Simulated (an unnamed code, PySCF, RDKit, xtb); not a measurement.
# C2H10BOPSi: ranking a sample of isomers, part 2 of 3

A sample of isomers of C2H10BOPSi is drawn. Aim: find which of them has the lowest free energy at 298.15 K, then its properties. The sample is small against all isomers, and the most stable one of this formula need not be in it.

xtb, the unnamed code and PySCF; isolated molecules.

## Step 6: The relaxed candidates

```csv
label,spin,r2SCAN-D4/def2-SVP (kcal/mol),"B3LYP-D3(BJ)/def2-SVP, relaxed (kcal/mol)",time
c276a,singlet,0.0,0.0,36 s
c974d,singlet,5.6,5.0,35 s
c961c,singlet,13.5,11.9,52 s
```

c276a: Bond lengths: C1–B3 1.575 Å, C2–B3 1.572 Å, B3–P5 1.910 Å, O4–Si6 1.674 Å, P5–Si6 2.257 Å, C1–H7 1.104 Å, C1–H8 1.108 Å, C1–H9 1.100 Å, C2–H10 1.103 Å, C2–H11 1.101 Å, C2–H12 1.109 Å, P5–H13 1.426 Å, Si6–H14 1.494 Å, Si6–H15 1.486 Å, O4–H16 0.965 Å. Some angles: C1–B3–C2 120.9°, C1–B3–P5 117.9°, C2–B3–P5 121.2°, B3–P5–Si6 99.4°, O4–Si6–P5 108.2°, B3–C1–H7 111.1°, B3–C1–H8 107.2°, B3–C1–H9 115.8°, B3–C2–H10 113.1°, B3–C2–H11 115.1°.

c974d: Bond lengths: C2–B3 1.577 Å, C1–O4 1.416 Å, B3–O4 1.358 Å, B3–P5 1.935 Å, P5–Si6 2.263 Å, C1–H7 1.103 Å, C1–H8 1.103 Å, C1–H9 1.099 Å, C2–H10 1.099 Å, C2–H11 1.106 Å, C2–H12 1.105 Å, P5–H13 1.426 Å, Si6–H14 1.494 Å, Si6–H15 1.489 Å, Si6–H16 1.493 Å. Some angles: C2–B3–O4 122.5°, C2–B3–P5 123.0°, O4–B3–P5 114.3°, C1–O4–B3 123.7°, B3–P5–Si6 98.1°, B3–C2–H10 113.7°, B3–C2–H11 109.6°, B3–C2–H12 111.2°, O4–C1–H7 111.3°, O4–C1–H8 111.5°.

c961c: Bond lengths: C1–C2 1.518 Å, C2–O4 1.426 Å, B3–O4 1.345 Å, B3–P5 1.923 Å, P5–Si6 2.265 Å, C1–H7 1.101 Å, C1–H8 1.101 Å, C1–H9 1.101 Å, C2–H10 1.104 Å, C2–H11 1.102 Å, B3–H12 1.213 Å, P5–H13 1.425 Å, Si6–H14 1.489 Å, Si6–H15 1.493 Å, Si6–H16 1.492 Å. Some angles: C1–C2–O4 110.3°, C2–O4–B3 123.7°, O4–B3–P5 118.0°, B3–P5–Si6 97.8°, C1–C2–H10 111.1°, C1–C2–H11 110.7°, O4–C2–H10 109.6°, O4–C2–H11 107.0°, C2–C1–H7 110.3°, C2–C1–H8 110.6°.

## Step 7: Harmonic analysis of the finalists

The lowest few in one piece go on as finalists. In this search the thermal terms come from GFN2-xTB at its own nearest minimum. The first, c276a:

The input, start.xyz:

```xyz
16
c276a
C      1.117604    -0.304259     0.441353
C      1.022429    -3.007199     0.015519
B      1.004745    -1.534668    -0.534889
O     -0.391891     1.720424    -2.121686
P      0.929011    -1.181749    -2.410217
Si    -0.886865     0.157667    -2.460631
H      0.517312    -0.463747     1.354082
H      2.169484    -0.252963     0.784960
H      0.861564     0.674826     0.009903
H      1.597469    -3.112496     0.950705
H      1.353430    -3.770345    -0.705075
H     -0.028082    -3.251892     0.272057
H      0.368467    -2.377282    -2.947765
H     -1.493958     0.017826    -3.819076
H     -1.924868    -0.138528    -1.438921
H      0.391814     2.024475    -2.596250
```

The run is started by

```bash
$ xtb start.xyz --gfn 2 --ohess tight
```

Standard output, cut to the lines that bear on the results:

```text
[...]
         ::                     SUMMARY                     ::
         :::::::::::::::::::::::::::::::::::::::::::::::::::::
         :: total energy             -18.966240913781 Eh    ::
         :: gradient norm              0.000181328589 Eh/a0 ::
         :: HOMO-LUMO gap              3.444878849747 eV    ::
         ::.................................................::
         :: SCC energy               -19.169210141355 Eh    ::
         :: -> isotropic ES            0.062077381887 Eh    ::
         :: -> anisotropic ES          0.003941969171 Eh    ::
         :: -> anisotropic XC          0.005168806148 Eh    ::
         :: -> dispersion             -0.010828905523 Eh    ::
         :: repulsion energy           0.202969227575 Eh    ::
         :: add. restraining           0.000000000000 Eh    ::
         :: total charge              -0.000000000000 e     ::
         :::::::::::::::::::::::::::::::::::::::::::::::::::::
[...]
          | TOTAL ENERGY              -18.966240913781 Eh   |
          | TOTAL ENTHALPY            -18.837782905360 Eh   |
          | TOTAL FREE ENERGY         -18.886173833787 Eh   |
          | GRADIENT NORM               0.000181352622 Eh/α |
[...]
```

## Step 8: Zero-point energy and free-energy terms

As xtb prints them, at 298.15 K, with its own treatment of low modes:

```csv
label,SMILES,spin,lowest mode (cm⁻¹),zero-point (kcal/mol),G − E (kcal/mol)
c276a,CB(C)[P@H][SiH2]O,singlet,33,73.1,50.2
c974d,COB(C)[P@H][SiH3],singlet,32,72.3,49.3
c961c,CCOB[P@H][SiH3],singlet,32,72.4,49.9
```

## Step 9: The final energy

Each finalist gets a single point at CCSD(T)/def2-SVP + MP2/def2-TZVPP - MP2/def2-SVP.

c276a, CCSD(T)/def2-SVP:

The input, input.yaml:

```yaml
crystal:
  periodic: [false, false, false]
  atoms:
    - {symbol: C, position_ang: [1.117604, -0.304259, 0.441353]}
    - {symbol: C, position_ang: [1.022429, -3.007199, 0.015519]}
    - {symbol: B, position_ang: [1.004745, -1.534668, -0.534889]}
    - {symbol: O, position_ang: [-0.391891, 1.720424, -2.121686]}
    - {symbol: P, position_ang: [0.929011, -1.181749, -2.410217]}
    - {symbol: Si, position_ang: [-0.886865, 0.157667, -2.460631]}
    - {symbol: H, position_ang: [0.517312, -0.463747, 1.354082]}
    - {symbol: H, position_ang: [2.169484, -0.252963, 0.784960]}
    - {symbol: H, position_ang: [0.861564, 0.674826, 0.009903]}
    - {symbol: H, position_ang: [1.597469, -3.112496, 0.950705]}
    - {symbol: H, position_ang: [1.353430, -3.770345, -0.705075]}
    - {symbol: H, position_ang: [-0.028082, -3.251892, 0.272057]}
    - {symbol: H, position_ang: [0.368467, -2.377282, -2.947765]}
    - {symbol: H, position_ang: [-1.493958, 0.017826, -3.819076]}
    - {symbol: H, position_ang: [-1.924868, -0.138528, -1.438921]}
    - {symbol: H, position_ang: [0.391814, 2.024475, -2.596250]}
basis:
  gaussian:
    orbitals: def2-SVP
magnetization:
  spin_polarized: false
correlation:
  method: ccsd_t
  frozen_orbitals: {C: 1, H: 0, P: 5, Si: 5, O: 1, B: 1}
```

The run is started by

```bash
$ dft run input.yaml --threads 4 --pin off --max-ram 7830MiB --events-out events.jsonl --progress --plain --runs-dir runs
```

Standard output, cut to the lines that bear on the results:

```text
Warning: RAYON_NUM_THREADS=4 ignored (pool sized by the plan → 4); use --threads N
Functional definition: HF
  name "HF"
[...]
1411 factors; integrals over basis functions are off by at most 1.1e-3 eV
[...]
mean field -22055.06636129 eV, -810.5087393165 hartree, gradient 3.6e-6 eV, S^2 0.000000; 0 other end points of the search recorded, 0 dependent functions left out
14 core orbitals not correlated: weight in the atoms' cores, before any rotation towards them, 1.000 or more for the frozen orbitals, at most 0.000 for the correlated occupied ones
reference -22055.06636129 eV, -810.5087393165 hartree; 18, 18 occupied and 110, 110 virtual orbitals, 1411 factors
second order -21.24617405 eV of doubles, -0.00000000 eV of singles
cycle   1  -22.62800406 eV  change    -1.4e0 eV  update   1.1e-1
[...]
cycle  10  -23.36448553 eV  change    1.7e-6 eV  update   2.0e-5
perturbative correction -0.67927782 eV, -0.0249629995 hartree
Total energy: -22079.11012464 eV, -811.3923313222 hartree
```

It took 22 s on 4 threads of Arm Neoverse V1, shared host; peak memory 1.1 GiB.

## Step 10: c276a at MP2/def2-TZVPP

input.yaml, as its differences from that of step 9:

```diff
@@ -21,7 +21,6 @@
   gaussian:
-    orbitals: def2-SVP
-magnetization:
-  spin_polarized: false
+    orbitals: def2-TZVPP
 correlation:
-  method: ccsd_t
+  method: mp2
   frozen_orbitals: {C: 1, H: 0, P: 5, Si: 5, O: 1, B: 1}
+total_charge: 0
```

The run is started by

```bash
$ dft run input.yaml --threads 4 --pin off --max-ram 7830MiB --events-out events.jsonl --progress --plain --runs-dir runs
```

Standard output, cut to the lines that bear on the results:

```text
Warning: RAYON_NUM_THREADS=4 ignored (pool sized by the plan → 4); use --threads N
Functional definition: HF
  name "HF"
[...]
2019 factors; integrals over basis functions are off by at most 9.7e-4 eV
[...]
mean field -22066.87667431 eV, -810.9427603147 hartree, gradient 2.5e-6 eV, S^2 0.000000; 0 other end points of the search recorded, 0 dependent functions left out
14 core orbitals not correlated: weight in the atoms' cores, before any rotation towards them, 1.000 or more for the frozen orbitals, at most 0.000 for the correlated occupied ones
reference -22066.87667431 eV, -810.9427603147 hartree; 18, 18 occupied and 316, 316 virtual orbitals, 2019 factors
second order -26.60219995 eV of doubles, -0.00000000 eV of singles
Total energy: -22093.47887426 eV, -811.9203731311 hartree
```

Run time: 9 s. Hardware: 4 threads of Arm Neoverse V1, shared host; peak memory 1.2 GiB.

## Step 11: c974d at CCSD(T)/def2-SVP

The input, input.yaml:

```yaml
basis:
  gaussian:
    orbitals: def2-SVP
crystal:
  periodic: [false, false, false]
  atoms:
    - {symbol: C, position_ang: [0.263108, 0.282267, 2.523367]}
    - {symbol: C, position_ang: [0.856323, 1.987897, 0.132317]}
    - {symbol: B, position_ang: [-0.095765, 0.730751, 0.145466]}
    - {symbol: O, position_ang: [-0.316062, -0.007356, 1.264365]}
    - {symbol: P, position_ang: [-1.115174, 0.162950, -1.398171]}
    - {symbol: Si, position_ang: [-0.752553, -2.063186, -1.218775]}
    - {symbol: H, position_ang: [-0.087475, 1.253124, 2.911985]}
    - {symbol: H, position_ang: [1.364209, 0.305842, 2.465805]}
    - {symbol: H, position_ang: [-0.036846, -0.507725, 3.226342]}
    - {symbol: H, position_ang: [0.856658, 2.531715, -0.822673]}
    - {symbol: H, position_ang: [1.895195, 1.669043, 0.337609]}
    - {symbol: H, position_ang: [0.589840, 2.699694, 0.933959]}
    - {symbol: H, position_ang: [-0.141957, 0.444341, -2.402216]}
    - {symbol: H, position_ang: [0.644906, -2.419596, -0.829031]}
    - {symbol: H, position_ang: [-1.687554, -2.605688, -0.194450]}
    - {symbol: H, position_ang: [-1.050252, -2.708413, -2.531815]}
correlation:
  method: ccsd_t
  frozen_orbitals: {C: 1, H: 0, P: 5, Si: 5, O: 1, B: 1}
```

The run is started by

```bash
$ dft run input.yaml --threads 4 --pin off --max-ram 7830MiB --events-out events.jsonl --progress --plain --runs-dir runs
```

Standard output, cut to the lines that bear on the results:

```text
Warning: RAYON_NUM_THREADS=4 ignored (pool sized by the plan → 4); use --threads N
Functional definition: HF
  name "HF"
[...]
1409 factors; integrals over basis functions are off by at most 1.6e-3 eV
[...]
mean field -22054.84669520 eV, -810.5006667364 hartree, gradient 7.0e-7 eV, S^2 0.000000; 0 other end points of the search recorded, 0 dependent functions left out
14 core orbitals not correlated: weight in the atoms' cores, before any rotation towards them, 1.000 or more for the frozen orbitals, at most 0.000 for the correlated occupied ones
reference -22054.84669520 eV, -810.5006667364 hartree; 18, 18 occupied and 110, 110 virtual orbitals, 1409 factors
second order -21.14118270 eV of doubles, -0.00000000 eV of singles
cycle   1  -22.55920124 eV  change    -1.4e0 eV  update   1.2e-1
[...]
cycle   9  -23.36612112 eV  change   -2.9e-5 eV  update   2.6e-5
perturbative correction -0.69384032 eV, -0.0254981613 hartree
Total energy: -22078.90665664 eV, -811.3848540109 hartree
```

Run time: 22 s. Hardware: 4 threads of Arm Neoverse V1, shared host; peak memory 1.1 GiB.

## Step 12: Putting it together

Energies in kcal/mol from c276a; G adds the thermal terms to the CCSD(T)/def2-SVP + MP2/def2-TZVPP - MP2/def2-SVP energy. The columns left of the relaxed level are at the tight-binding geometries.

```csv
label,SMILES,spin,GFN2-xTB,HF/STO-3G,r2SCAN-D4/def2-SVP,B3LYP-D3(BJ)/def2-SVP,HF/def2-SVP,MP2/def2-SVP,CCSD(T)/def2-SVP + MP2/def2-TZVPP - MP2/def2-SVP,G,share at equilibrium,T1
c276a,CB(C)[P@H][SiH2]O,singlet,0.0,0.0,0.0,0.0,0.0,0.0,0.0,0.0,100.0 %,0.012
c974d,COB(C)[P@H][SiH3],singlet,2.2,-27.0,5.6,5.0,5.1,7.5,12.9,12.0,< 0.1 %,0.013
c961c,CCOB[P@H][SiH3],singlet,-3.7,-21.7,13.5,11.9,11.1,14.1,19.9,19.6,< 0.1 %,0.013
```

Lowest found: c276a, `CB(C)[P@H][SiH2]O`, a singlet. Bond lengths: C1–B3 1.575 Å, C2–B3 1.572 Å, B3–P5 1.910 Å, O4–Si6 1.674 Å, P5–Si6 2.257 Å, C1–H7 1.104 Å, C1–H8 1.108 Å, C1–H9 1.100 Å, C2–H10 1.103 Å, C2–H11 1.101 Å, C2–H12 1.109 Å, P5–H13 1.426 Å, Si6–H14 1.494 Å, Si6–H15 1.486 Å, O4–H16 0.965 Å. Some angles: C1–B3–C2 120.9°, C1–B3–P5 117.9°, C2–B3–P5 121.2°, B3–P5–Si6 99.4°, O4–Si6–P5 108.2°, B3–C1–H7 111.1°, B3–C1–H8 107.2°, B3–C1–H9 115.8°, B3–C2–H10 113.1°, B3–C2–H11 115.1°.

```xyz
16

C     1.1176   -0.3043    0.4414
C     1.0224   -3.0072    0.0155
B     1.0047   -1.5347   -0.5349
O    -0.3919    1.7204   -2.1217
P     0.9290   -1.1817   -2.4102
Si   -0.8869    0.1577   -2.4606
H     0.5173   -0.4637    1.3541
H     2.1695   -0.2530    0.7850
H     0.8616    0.6748    0.0099
H     1.5975   -3.1125    0.9507
H     1.3534   -3.7703   -0.7051
H    -0.0281   -3.2519    0.2721
H     0.3685   -2.3773   -2.9478
H    -1.4940    0.0178   -3.8191
H    -1.9249   -0.1385   -1.4389
H     0.3918    2.0245   -2.5962
```

## Step 13: Density, orbitals and dipole (PBE0/def2-SVPD)

The input, input.yaml:

```yaml
crystal:
  periodic: [false, false, false]
  atoms:
    - symbol: C
      position_ang: [1.117604, -0.304259, 0.441353]
    - symbol: C
      position_ang: [1.022429, -3.007199, 0.015519]
    - symbol: B
      position_ang: [1.004745, -1.534668, -0.534889]
    - symbol: O
      position_ang: [-0.391891, 1.720424, -2.121686]
    - symbol: P
      position_ang: [0.929011, -1.181749, -2.410217]
    - symbol: Si
      position_ang: [-0.886865, 0.157667, -2.460631]
    - symbol: H
      position_ang: [0.517312, -0.463747, 1.354082]
    - symbol: H
      position_ang: [2.169484, -0.252963, 0.784960]
    - symbol: H
      position_ang: [0.861564, 0.674826, 0.009903]
    - symbol: H
      position_ang: [1.597469, -3.112496, 0.950705]
    - symbol: H
      position_ang: [1.353430, -3.770345, -0.705075]
    - symbol: H
      position_ang: [-0.028082, -3.251892, 0.272057]
    - symbol: H
      position_ang: [0.368467, -2.377282, -2.947765]
    - symbol: H
      position_ang: [-1.493958, 0.017826, -3.819076]
    - symbol: H
      position_ang: [-1.924868, -0.138528, -1.438921]
    - symbol: H
      position_ang: [0.391814, 2.024475, -2.596250]
basis:
  gaussian:
    orbitals: def2-SVPD
magnetization:
  spin_polarized: false
  initial_magnetization: 0
hamiltonian:
  xc: {name: PBE0}
output:
  forces: true
  orbitals: {seedname: orbitals}
```

The run is started by

```bash
$ dft run input.yaml --threads 4 --pin off --max-ram 7830MiB --events-out events.jsonl --progress --plain --runs-dir runs
```

Standard output, cut to the lines that bear on the results:

```text
Warning: RAYON_NUM_THREADS=4 ignored (pool sized by the plan → 4); use --threads N
Functional definition: PBE0
  name "PBE0"
[...]
1812 factors; their error is unknown
[...]
mean field -22107.40990330 eV, -812.4323290057 hartree, gradient 1.8e-5 eV, S^2 0.000000; 0 other end points of the search recorded, 0 dependent functions left out
[...]
reference -22107.40995172 eV, -812.4323307851 hartree; 32, 32 occupied and 179, 179 virtual orbitals, 1812 factors
[...]
Atom 11 at    -0.028082    -3.251892     0.272057 Å, force     0.073062     0.012538    -0.011068 eV/Å
Atom 12 at     0.368467    -2.377282    -2.947765 Å, force    -0.008967     0.004040    -0.001504 eV/Å
Atom 13 at    -1.493958     0.017826    -3.819076 Å, force     0.007437     0.028320    -0.024947 eV/Å
Atom 14 at    -1.924868    -0.138528    -1.438921 Å, force    -0.019037     0.014168     0.067028 eV/Å
Atom 15 at     0.391814     2.024475    -2.596250 Å, force    -0.197928    -0.026640     0.116802 eV/Å
Dipole moment:     0.098217    -0.143894     0.020312 e Å
```

Wall time 6.3 s (4 threads of Arm Neoverse V1, shared host); peak memory 0.7 GiB.

## Step 14: Electronic excitations (TD-PBE0/def2-SVPD)

An in-house driver calls PySCF's response routines at TD-PBE0/def2-SVPD; it has no typed input.

Standard output:

```text
coarse grid: 13792 points
cycle   1  E = -812.2106628291  dE =  2.270e-01  |g| = 7.446e-01  |ddm| = 4.828e+00
cycle   2  E = -812.0333822324  dE =  1.773e-01  |g| = 1.188e+00  |ddm| = 2.079e+00
cycle   3  E = -812.3271567634  dE = -2.938e-01  |g| = 1.256e-01  |ddm| = 1.285e+00
cycle   4  E = -812.3306354722  dE = -3.479e-03  |g| = 3.656e-02  |ddm| = 2.021e-01
cycle   5  E = -812.3309633496  dE = -3.279e-04  |g| = 8.858e-03  |ddm| = 5.485e-02
cycle   6  E = -812.3309891356  dE = -2.579e-05  |g| = 2.566e-03  |ddm| = 2.031e-02
cycle   7  E = -812.3309912571  dE = -2.122e-06  |g| = 5.001e-04  |ddm| = 4.842e-03
final grid: 122408 points
cycle   8  E = -812.4324165533  dE = -3.276e-05  |g| = 7.824e-03  |ddm| = 8.979e-02
cycle   9  E = -812.4324071939  dE =  9.359e-06  |g| = 1.005e-02  |ddm| = 2.181e-02
cycle  10  E = -812.4324318922  dE = -2.470e-05  |g| = 1.030e-03  |ddm| = 1.188e-02
cycle  11  E = -812.4324321245  dE = -2.323e-07  |g| = 1.671e-04  |ddm| = 1.288e-03
cycle  12  E = -812.4324321292  dE = -4.619e-09  |g| = 8.036e-05  |ddm| = 3.906e-04
cycle  13  E = -812.4324321313  dE = -2.189e-09  |g| = 1.652e-05  |ddm| = 1.624e-04
cycle  14  E = -812.4324321314  dE = -7.867e-11  |g| = 2.406e-06  |ddm| = 3.398e-05
converged SCF energy = -812.4324321314

Static polarisability (au): isotropic 100.249, principal 85.567 97.321 117.858

Singlet excitations
state   eV       nm        f      main configurations
  1   5.0039    247.8   0.04647   H->L 0.90
  2   5.8329    212.6   0.10058   H-1->L 0.87
  3   6.0237    205.8   0.02088   H->L+1 0.91
  4   6.3194    196.2   0.00150   H-2->L 0.92
  5   6.4170    193.2   0.06279   H->L+2 0.90
  6   6.6037    187.7   0.00933   H->L+3 0.92
  7   6.6384    186.8   0.01677   H-1->L+1 0.84
  8   6.8737    180.4   0.06560   H->L+4 0.81

Triplet excitations (Tamm-Dancoff, eV): 4.1789 5.2037 5.3430
```

The roots found:

```csv
excited state,energy (eV),strength
1,5.004,0.0465
2,5.833,0.1006
3,6.024,0.0209
4,6.319,0.0015
5,6.417,0.0628
6,6.604,0.0093
7,6.638,0.0168
8,6.874,0.0656
```

(Continued in part 3 of 3.)
